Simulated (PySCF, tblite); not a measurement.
# C₅H₁₁GaN₂S: geometry, infrared bands and NMR shifts

Aim: predict the infrared bands and NMR shifts of C₅H₁₁GaN₂S (`C[NH][Ga@@H-]1[C@H](C#N)C[S@@+]1C`).

Computed with tblite 0.8.0 and PySCF 2.14.0, with density-fitted response routines of our own, on a single molecule in the gas phase. Atoms are numbered from 0 throughout.

### Step 1. Starting geometry

20 atoms, charge 0, multiplicity 1; geometry from: force field or distance geometry start.

Bonds of the start (Å): C0–N1 1.47, N1–Ga2 1.87, Ga2–C3 1.99, C3–C4 1.48, C4–N5 1.15, C3–C6 1.51, C6–S7 1.80, S7–C8 1.79, S7–Ga2 2.19, C0–H9 1.12, C0–H10 1.10, C0–H11 1.09, N1–H12 1.05, Ga2–H13 1.60, C3–H14 1.08, C6–H15 1.12, C6–H16 1.09, C8–H17 1.11, C8–H18 1.10, C8–H19 1.10.

### Step 2. Geometry optimisation with GFN2-xTB

Job settings and geometry (Å):

```
{"job": {"kind": "relax", "xc": "GFN2-xTB", "basis": "xTB"}, "charge": 0, "multiplicity": 1}
C      3.140200    -0.795800    -0.140400
N      2.099000    -0.192000     0.711700
Ga     0.484300    -0.352300    -0.214900
C     -0.303800     1.423100    -0.632700
C     -0.291900     2.312700     0.553400
N     -0.267000     3.018200     1.464800
C     -1.653800     0.763700    -0.803200
S     -1.399800     0.029400     0.824400
C     -2.522000    -1.361900     0.957100
H      2.741800    -0.824500    -1.184900
H      4.043200    -0.163100    -0.183900
H      3.390900    -1.803800     0.203600
H      2.388500     0.803300     0.859000
H      0.473800    -1.421100    -1.410100
H      0.143100     1.852700    -1.522200
H     -2.509200     1.481200    -0.791400
H     -1.755200     0.046300    -1.618600
H     -3.518400    -0.940600     1.206400
H     -2.585500    -1.852500    -0.022100
H     -2.103400    -2.012400     1.740800
```

On the command line:

```
> OMP_NUM_THREADS=1 python probes_run.py task.json out
```

This one command runs all jobs of the session in turn.

Output:

```text
step      E/eV     max force
  0    -720.39572    2.931
  1    -720.74678    1.723
  2    -720.89075    5.715
  3    -721.04517    3.362
  4    -721.17707    1.283
  5    -721.32258    0.811
  6    -721.41815    1.230
  7    -721.47881    0.784
  8    -721.53914    0.478
  9    -721.58776    0.570
 10    -721.63328    0.679
 11    -721.66833    0.471
 12    -721.70196    0.399
 13    -721.74390    0.469
 14    -721.78931    0.505
 15    -721.83793    0.503
 16    -721.88545    0.401
 17    -721.92493    0.403
 18    -721.95722    0.405
 19    -721.98578    0.367
 20    -722.00733    0.497
 21    -722.02133    0.673
 22    -722.03904    0.243
 23    -722.05203    0.304
 24    -722.06139    0.313
 25    -722.07197    0.253
 26    -722.08114    0.228
 27    -722.08875    0.217
 28    -722.09489    0.201
 29    -722.10162    0.220
 30    -722.10887    0.272
 31    -722.11632    0.284
 32    -722.12126    0.589
 33    -722.12977    0.230
 34    -722.13559    0.195
 35    -722.14357    0.143
 36    -722.14653    0.149
 37    -722.15187    0.124
 38    -722.15453    0.143
 39    -722.15737    0.105
 40    -722.16033    0.129
 41    -722.16433    0.132
 42    -722.16894    0.224
 43    -722.17462    0.271
 44    -722.18153    0.227
 45    -722.18971    0.246
 46    -722.19863    0.244
 47    -722.20647    0.228
 48    -722.21271    0.204
 49    -722.21757    0.193
 50    -722.22256    0.208
 51    -722.22731    0.171
 52    -722.23424    0.252
 53    -722.23825    0.209
 54    -722.24521    0.170
 55    -722.24967    0.158
 56    -722.25371    0.142
 57    -722.25611    0.145
 58    -722.25842    0.178
 59    -722.25994    0.211
 60    -722.26186    0.107
 61    -722.26296    0.065
 62    -722.26379    0.062
 63    -722.26466    0.067
 64    -722.26562    0.092
 65    -722.26661    0.088
 66    -722.26765    0.080
 67    -722.26885    0.088
 68    -722.27009    0.086
 69    -722.27195    0.105
 70    -722.27390    0.123
 71    -722.27591    0.099
 72    -722.27797    0.096
 73    -722.28053    0.186
 74    -722.28337    0.123
 75    -722.28624    0.262
 76    -722.28861    0.103
 77    -722.29144    0.152
 78    -722.29365    0.138
 79    -722.29583    0.224
 80    -722.29739    0.084
 81    -722.29850    0.076
 82    -722.29942    0.076
 83    -722.30023    0.060
 84    -722.30106    0.137
 85    -722.30189    0.147
 86    -722.30314    0.092
 87    -722.30422    0.123
 88    -722.30581    0.096
 89    -722.30722    0.067
 90    -722.30829    0.072
 91    -722.30939    0.087
 92    -722.31070    0.085
 93    -722.31188    0.065
 94    -722.31251    0.137
 95    -722.31318    0.056
 96    -722.31367    0.060
 97    -722.31474    0.096
 98    -722.31578    0.114
 99    -722.31715    0.096
100    -722.31813    0.079
101    -722.31910    0.069
102    -722.32019    0.117
103    -722.32127    0.102
104    -722.32201    0.068
105    -722.32249    0.070
106    -722.32292    0.062
107    -722.32348    0.067
108    -722.32389    0.047
109    -722.32419    0.041
110    -722.32447    0.038
111    -722.32481    0.056
112    -722.32528    0.060
113    -722.32589    0.066
114    -722.32671    0.074
115    -722.32775    0.066
116    -722.32893    0.069
117    -722.32996    0.069
118    -722.33041    0.105
119    -722.33144    0.079
120    -722.33215    0.063
121    -722.33279    0.050
122    -722.33306    0.043
123    -722.33332    0.030
124    -722.33355    0.035
125    -722.33379    0.030
126    -722.33397    0.030
127    -722.33410    0.028
128    -722.33424    0.026
129    -722.33438    0.031
130    -722.33454    0.035
131    -722.33467    0.039
132    -722.33481    0.041
133    -722.33498    0.035
134    -722.33519    0.035
135    -722.33538    0.030
136    -722.33550    0.024
137    -722.33559    0.021
138    -722.33565    0.017
139    -722.33571    0.016
140    -722.33574    0.011
141    -722.33576    0.010
142    -722.33578    0.012
143    -722.33580    0.013
144    -722.33583    0.019
145    -722.33587    0.025
146    -722.33593    0.025
147    -722.33599    0.022
148    -722.33604    0.017
149    -722.33609    0.020
150    -722.33615    0.023
151    -722.33623    0.029
152    -722.33634    0.028
153    -722.33647    0.026
154    -722.33659    0.026
155    -722.33671    0.030
156    -722.33682    0.032
157    -722.33694    0.036
158    -722.33708    0.034
159    -722.33724    0.028
160    -722.33739    0.032
161    -722.33755    0.036
162    -722.33791    0.069
163    -722.33851    0.088
164    -722.33807    0.241
165    -722.33990    0.047
166    -722.34061    0.046
167    -722.34087    0.129
168    -722.34195    0.114
169    -722.34219    0.077
170    -722.34256    0.062
171    -722.34276    0.068
172    -722.34303    0.060
173    -722.34349    0.055
174    -722.34395    0.080
175    -722.34473    0.094
176    -722.34511    0.116
177    -722.34612    0.067
178    -722.34676    0.057
179    -722.34794    0.127
180    -722.34858    0.086
181    -722.34966    0.152
182    -722.35094    0.214
183    -722.35238    0.146
184    -722.35381    0.218
185    -722.35622    0.178
186    -722.35827    0.486
187    -722.36098    0.243
188    -722.36305    0.170
189    -722.36547    0.171
190    -722.36153    0.313
191    -722.36796    0.217
192    -722.36785    0.350
193    -722.37078    0.087
194    -722.37188    0.147
195    -722.37325    0.098
196    -722.37643    0.167
197    -722.37723    0.101
198    -722.37809    0.109
199    -722.37894    0.079
200    -722.37959    0.112
201    -722.38017    0.080
202    -722.38160    0.084
203    -722.38245    0.097
204    -722.38356    0.084
205    -722.38450    0.073
206    -722.38498    0.090
207    -722.38548    0.043
208    -722.38601    0.048
209    -722.38636    0.037
210    -722.38664    0.033
211    -722.38684    0.042
212    -722.38702    0.041
213    -722.38721    0.026
214    -722.38736    0.030
215    -722.38747    0.022
216    -722.38756    0.024
217    -722.38764    0.022
218    -722.38772    0.025
219    -722.38780    0.030
220    -722.38789    0.021
221    -722.38798    0.026
222    -722.38809    0.026
223    -722.38819    0.023
224    -722.38828    0.021
225    -722.38839    0.024
226    -722.38854    0.026
227    -722.38876    0.038
228    -722.38905    0.034
229    -722.38934    0.033
230    -722.38956    0.030
231    -722.38969    0.039
232    -722.38981    0.042
233    -722.38992    0.046
234    -722.39005    0.041
235    -722.39020    0.039
236    -722.39037    0.037
237    -722.39054    0.031
238    -722.39066    0.031
239    -722.39074    0.026
240    -722.39081    0.018
241    -722.39087    0.017
242    -722.39093    0.028
243    -722.39099    0.035
244    -722.39103    0.039
245    -722.39107    0.035
246    -722.39111    0.028
247    -722.39114    0.017
248    -722.39116    0.012
249    -722.39119    0.011
250    -722.39122    0.014
251    -722.39125    0.014
252    -722.39127    0.011
253    -722.39129    0.009
```

Step by step: (not every step is listed)

| step | energy from step 0 (eV) | largest force (eV/Å) |
| --- | --- | --- |
| 0 | 0.0000 | 2.9308 |
| 1 | -0.3511 | 1.7234 |
| 2 | -0.4950 | 5.7148 |
| 3 | -0.6495 | 3.3622 |
| 4 | -0.7813 | 1.2829 |
| 5 | -0.9269 | 0.8113 |
| 6 | -1.0224 | 1.2295 |
| 7 | -1.0831 | 0.7837 |
| 8 | -1.1434 | 0.4778 |
| 32 | -1.7255 | 0.5886 |
| 56 | -1.8580 | 0.1424 |
| 80 | -1.9017 | 0.0838 |
| 104 | -1.9263 | 0.0676 |
| 128 | -1.9385 | 0.0263 |
| 152 | -1.9406 | 0.0280 |
| 176 | -1.9494 | 0.1160 |
| 200 | -1.9839 | 0.1117 |
| 224 | -1.9926 | 0.0212 |
| 248 | -1.9954 | 0.0123 |
| 249 | -1.9955 | 0.0114 |
| 250 | -1.9955 | 0.0136 |
| 251 | -1.9955 | 0.0144 |
| 252 | -1.9955 | 0.0114 |
| 253 | -1.9956 | 0.0094 |

Close pairs (by a distance rule), those that changed most:

| bond | before (Å) | after (Å) | change (Å) |
| --- | --- | --- | --- |
| Ga2–S7 | 2.185 | 2.643 | +0.457 |
| Ga2–C3 | 1.987 | 2.094 | +0.107 |
| C3–C4 | 1.483 | 1.426 | -0.057 |
| N1–Ga2 | 1.869 | 1.814 | -0.055 |
| Ga2–H13 | 1.603 | 1.561 | -0.042 |
| N1–H12 | 1.047 | 1.015 | -0.032 |
| C6–S7 | 1.804 | 1.829 | +0.026 |
| C0–H9 | 1.118 | 1.093 | -0.025 |

The final coordinates are the input of the step that follows.

### Step 3. Vibrational analysis with GFN2-xTB

Job settings and geometry (Å):

```
{"job": {"kind": "ir", "xc": "GFN2-xTB", "basis": "xTB"}, "charge": 0, "multiplicity": 1}
C      3.264031    -0.810052     0.399032
N      2.125542     0.086220     0.208519
Ga     0.532951    -0.319590    -0.559348
C     -0.861353     1.239299    -0.669293
C     -0.154671     2.477828    -0.664718
N      0.460196     3.446235    -0.633764
C     -1.606971     1.015500     0.649939
S     -1.411480    -0.723119     1.184197
C     -2.456550    -1.536718    -0.057673
H      2.996089    -1.800256     0.021509
H      4.148305    -0.462166    -0.144399
H      3.523588    -0.905988     1.459235
H      2.364673     1.037092     0.471086
H      0.413065    -1.669420    -1.334762
H     -1.541866     1.216770    -1.529235
H     -1.157710     1.600548     1.455166
H     -2.674322     1.238426     0.603547
H     -3.477827    -1.186685     0.061118
H     -2.086156    -1.329836    -1.064574
H     -2.404684    -2.603411     0.141383
```

Output:

```text
mode    cm-1     km/mol
  1      39.5      2.53
  2      53.3      1.52
  3      57.0      1.38
  4      94.2      0.77
  5     102.3      3.67
  6     124.5      2.81
  7     148.3      8.96
  8     164.8      0.78
  9     175.0     44.44
 10     187.1      0.01
 11     216.2     18.01
 12     250.7      2.86
 13     320.5      9.24
 14     403.7     18.19
 15     416.3    149.24
 16     459.4     36.47
 17     502.5     23.50
 18     514.2     15.42
 19     560.8    125.63
 20     604.9    104.43
 21     705.2      1.21
 22     727.9     11.09
 23     818.9      1.16
 24     935.3      3.11
 25     947.3      1.72
 26     951.1     47.19
 27    1014.8     14.04
 28    1023.4     40.96
 29    1062.7     31.04
 30    1087.0     67.72
 31    1102.4      0.35
 32    1118.8     25.75
 33    1210.1      8.21
 34    1255.5     15.40
 35    1305.7     31.75
 36    1313.6      1.47
 37    1414.5      4.47
 38    1422.3      4.22
 39    1432.4      1.94
 40    1439.9      7.67
 41    1480.2      3.60
 42    1495.7      4.02
 43    1626.7    403.48
 44    2364.1    360.15
 45    2889.9     19.24
 46    2907.3     58.87
 47    2931.8     78.66
 48    2939.4      6.29
 49    2956.6     22.72
 50    2964.4     22.74
 51    2978.5      4.74
 52    3034.8      3.14
 53    3048.2      1.42
 54    3346.5      2.95
```

The strongest bands and the atoms that carry them (share of the mass-weighted mode):

| cm⁻¹ | km/mol | atoms |
| --- | --- | --- |
| 416 | 149.2 | H13 42 %, H12 33 % |
| 561 | 125.6 | N1 30 %, Ga2 20 %, C3 14 % |
| 605 | 104.4 | H13 75 %, N1 13 % |
| 1087 | 67.7 | N1 45 %, C0 42 % |
| 1627 | 403.5 | H13 98 % |
| 2364 | 360.1 | C4 60 %, N5 39 % |
| 2907 | 58.9 | H11 70 %, H10 21 % |
| 2932 | 78.7 | H10 71 %, H11 22 % |

### Step 4. NMR shieldings: PBE0/pcSseg-1

The job, as its differences from that of step 3:

```diff
@@ -1,2 +1,2 @@
-{"job": {"kind": "ir", "xc": "GFN2-xTB", "basis": "xTB"}, "charge": 0, "multiplicity": 1}
+{"job": {"kind": "nmr", "xc": "PBE0", "basis": "pcSseg-1"}, "charge": 0, "multiplicity": 1}
 C      3.264031    -0.810052     0.399032
```

Level: GIAO PBE0/pcSseg-1 NMR shielding, non-relativistic, gas phase.

Output:

```text
coarse grid: 77064 points
cycle   1  E = -2628.5409281875  dE =  3.913e-01  |g| = 1.085e+00  |ddm| = 4.249e+00
cycle   2  E = -2628.2589317070  dE =  2.820e-01  |g| = 1.600e+00  |ddm| = 1.854e+00
cycle   3  E = -2628.6506294537  dE = -3.917e-01  |g| = 3.705e-01  |ddm| = 1.429e+00
cycle   4  E = -2628.6784185441  dE = -2.779e-02  |g| = 1.116e-01  |ddm| = 3.209e-01
cycle   5  E = -2628.6802227835  dE = -1.804e-03  |g| = 4.615e-02  |ddm| = 1.122e-01
cycle   6  E = -2628.6806749069  dE = -4.521e-04  |g| = 9.052e-03  |ddm| = 3.988e-02
cycle   7  E = -2628.6806902000  dE = -1.529e-05  |g| = 1.799e-03  |ddm| = 1.039e-02
cycle   8  E = -2628.6806910105  dE = -8.105e-07  |g| = 3.537e-04  |ddm| = 2.825e-03
final grid: 162152 points
cycle   9  E = -2628.6808064247  dE = -8.441e-08  |g| = 4.266e-04  |ddm| = 2.559e-03
cycle  10  E = -2628.6808063498  dE =  7.489e-08  |g| = 7.326e-04  |ddm| = 1.030e-03
cycle  11  E = -2628.6808064642  dE = -1.144e-07  |g| = 1.520e-04  |ddm| = 6.144e-04
cycle  12  E = -2628.6808064693  dE = -5.141e-09  |g| = 2.413e-05  |ddm| = 1.426e-04
cycle  13  E = -2628.6808064694  dE = -1.364e-10  |g| = 7.491e-06  |ddm| = 2.863e-05
converged SCF energy = -2628.6808064694

GIAO shielding tensors (ppm)
atom      isotropic    diamagn.    paramagn.     s11        s22        s33       span
  0 C      149.269     239.884     -90.616    123.590    138.548    185.668     62.078
  1 N      212.693     327.511    -114.818    167.614    228.065    242.402     74.789
  2 Ga    1442.334    2640.175   -1197.841   1314.615   1365.748   1646.637    332.022
  3 C      169.093     257.160     -88.067    136.742    177.577    192.960     56.218
  4 C       60.145     259.960    -199.815    -59.191    -55.758    295.385    354.575
  5 N      -31.108     341.613    -372.722   -197.010   -153.292    256.977    453.987
  6 C      143.412     251.690    -108.278    122.221    145.906    162.110     39.889
  7 S      490.417    1058.568    -568.151    338.587    445.026    687.638    349.050
  8 C      164.731     252.934     -88.202    147.968    162.316    183.910     35.942
  9 H       28.639      28.522       0.117     23.956     27.381     34.579     10.624
 10 H       28.400      26.243       2.157     22.893     25.860     36.447     13.554
 11 H       28.374      27.424       0.950     22.838     26.168     36.116     13.278
 12 H       29.688      35.885      -6.197     20.038     30.268     38.759     18.720
 13 H       26.697      30.181      -3.484     19.836     23.319     36.935     17.100
 14 H       29.075      31.354      -2.279     24.128     29.097     34.001      9.873
 15 H       28.567      31.749      -3.183     23.950     27.759     33.990     10.040
 16 H       28.707      30.776      -2.069     22.928     27.698     35.495     12.567
 17 H       29.677      29.279       0.398     24.499     26.784     37.747     13.248
 18 H       29.038      31.434      -2.397     23.981     30.057     33.075      9.094
 19 H       29.622      29.768      -0.146     24.757     25.893     38.215     13.458
```

It took 1.9 min on 1 thread of Arm Neoverse N1, shared host; peak memory 1.2 GiB.

Shifts follow as δ = σ(reference) − σ, with reference shieldings (ppm) from runs at the same level and on the same kind of geometry: 1H TMS 31.72, 13C TMS 186.9, 15N NH3 267.7, 33S CS2 504. The references are single molecules in the gas phase, so shifts against H2O, NH3, PH3, H3PO4 or CFCl3 are not on the usual liquid scales and can be off by tens of ppm. Atoms listed in one row are averaged.

| atoms | environment | σ (ppm) | δ (ppm) |
| --- | --- | --- | --- |
| C4 | nitrile carbon | 60.1 | 126.8 |
| C6 | sp3 CH2 bonded to S | 143.4 | 43.5 |
| C0 | methyl carbon bonded to N | 149.3 | 37.7 |
| C8 | methyl carbon bonded to S | 164.7 | 22.2 |
| C3 | sp3 CH bonded to Ga, α to a nitrile | 169.1 | 17.8 |
| H13 | hydrogen on a Ga bonded to C, N, S, in a 4-membered ring | 26.70 | 5.02 |
| H9, H10, H11 | hydrogen on a methyl carbon bonded to N | 28.47 | 3.25 |
| H15 | hydrogen on an sp3 CH2 bonded to S | 28.57 | 3.15 |
| H16 | hydrogen on an sp3 CH2 bonded to S | 28.71 | 3.01 |
| H14 | hydrogen on an sp3 CH bonded to Ga, α to a nitrile | 29.08 | 2.64 |
| H17, H18, H19 | hydrogen on a methyl carbon bonded to S | 29.45 | 2.27 |
| H12 | hydrogen on a nitrogen bonded to C, Ga | 29.69 | 2.03 |
| N5 | nitrile nitrogen | -31.1 | 298.8 |
| N1 | nitrogen bonded to C, Ga, H | 212.7 | 55.0 |
| Ga2 | Ga bonded to C, N, S, H, in a 4-membered ring | 1442 | – |
| S7 | sulfur bonded to 2 C, Ga, in a 4-membered ring | 490 | 13 |

The run also stored atomic charges by several schemes (e):

| atoms | Mulliken | IAO | Hirshfeld | ESP fit |
| --- | --- | --- | --- | --- |
| C0 | -0.07 | -0.28 | -0.07 | -0.21 |
| N1 | -0.80 | -0.62 | -0.29 | -0.57 |
| Ga2 | 0.79 | 0.58 | 0.37 | 0.52 |
| C3 | -0.62 | -0.43 | -0.13 | -0.29 |
| C4 | 0.14 | 0.14 | 0.06 | 0.34 |
| N5 | -0.27 | -0.29 | -0.26 | -0.50 |
| C6 | -0.22 | -0.32 | -0.06 | -0.27 |
| S7 | -0.05 | 0.21 | 0.09 | -0.11 |
| C8 | -0.36 | -0.50 | -0.11 | -0.25 |

Mayer bond orders: C0–N1 0.97, N1–Ga2 0.98, Ga2–C3 0.62, C3–C4 1.03, C4–N5 3.03, C3–C6 0.94, C6–S7 0.97, S7–C8 0.97, S7–Ga2 0.27.

Ring of atoms Ga2, C3, C6, S7: NICS(0) -2.8, NICS(1) -1.7, NICS(1)zz 3.8 ppm (means of both faces).

### Step 5. Summary of results

| quantity | value |
| --- | --- |
| strongest single infrared mode (GFN2-xTB) | 1627 cm⁻¹, 403 km/mol |
| zero-point energy (GFN2-xTB) | 92.4 kcal/mol |
| 13C shifts against TMS (PBE0/pcSseg-1) | 126.8, 43.5, 37.7, 22.2, 17.8 ppm |
| 1H shifts against TMS (PBE0/pcSseg-1, means over atoms taken as alike) | 5.02, 3.25, 3.15, 3.01, 2.64, 2.27, 2.03 ppm |
| 15N shifts against NH3 (PBE0/pcSseg-1) | 298.8, 55.0 ppm |
| 33S shifts against CS2 (PBE0/pcSseg-1) | 13 ppm |
| shieldings of Ga (PBE0/pcSseg-1) | Ga2 1442.3 ppm |

What this shows: Over 253 steps the energy fell by 1.996 eV; of the close pairs, Ga2–S7 changed most, 2.185 to 2.643 Å. No mode is imaginary among the 54: a minimum at this level. The strongest single mode, at 1627 cm⁻¹, moves mainly H13. Unscaled tight-binding wavenumbers are off by several per cent, some by more. Its intensities can rank the bands wrongly. At PBE0/pcSseg-1: The widest tensor belongs to N5: span 454 ppm, with a paramagnetic part of -373 ppm. Spin-orbit coupling is left out, which matters for shieldings and couplings at and beside the heavy atoms.
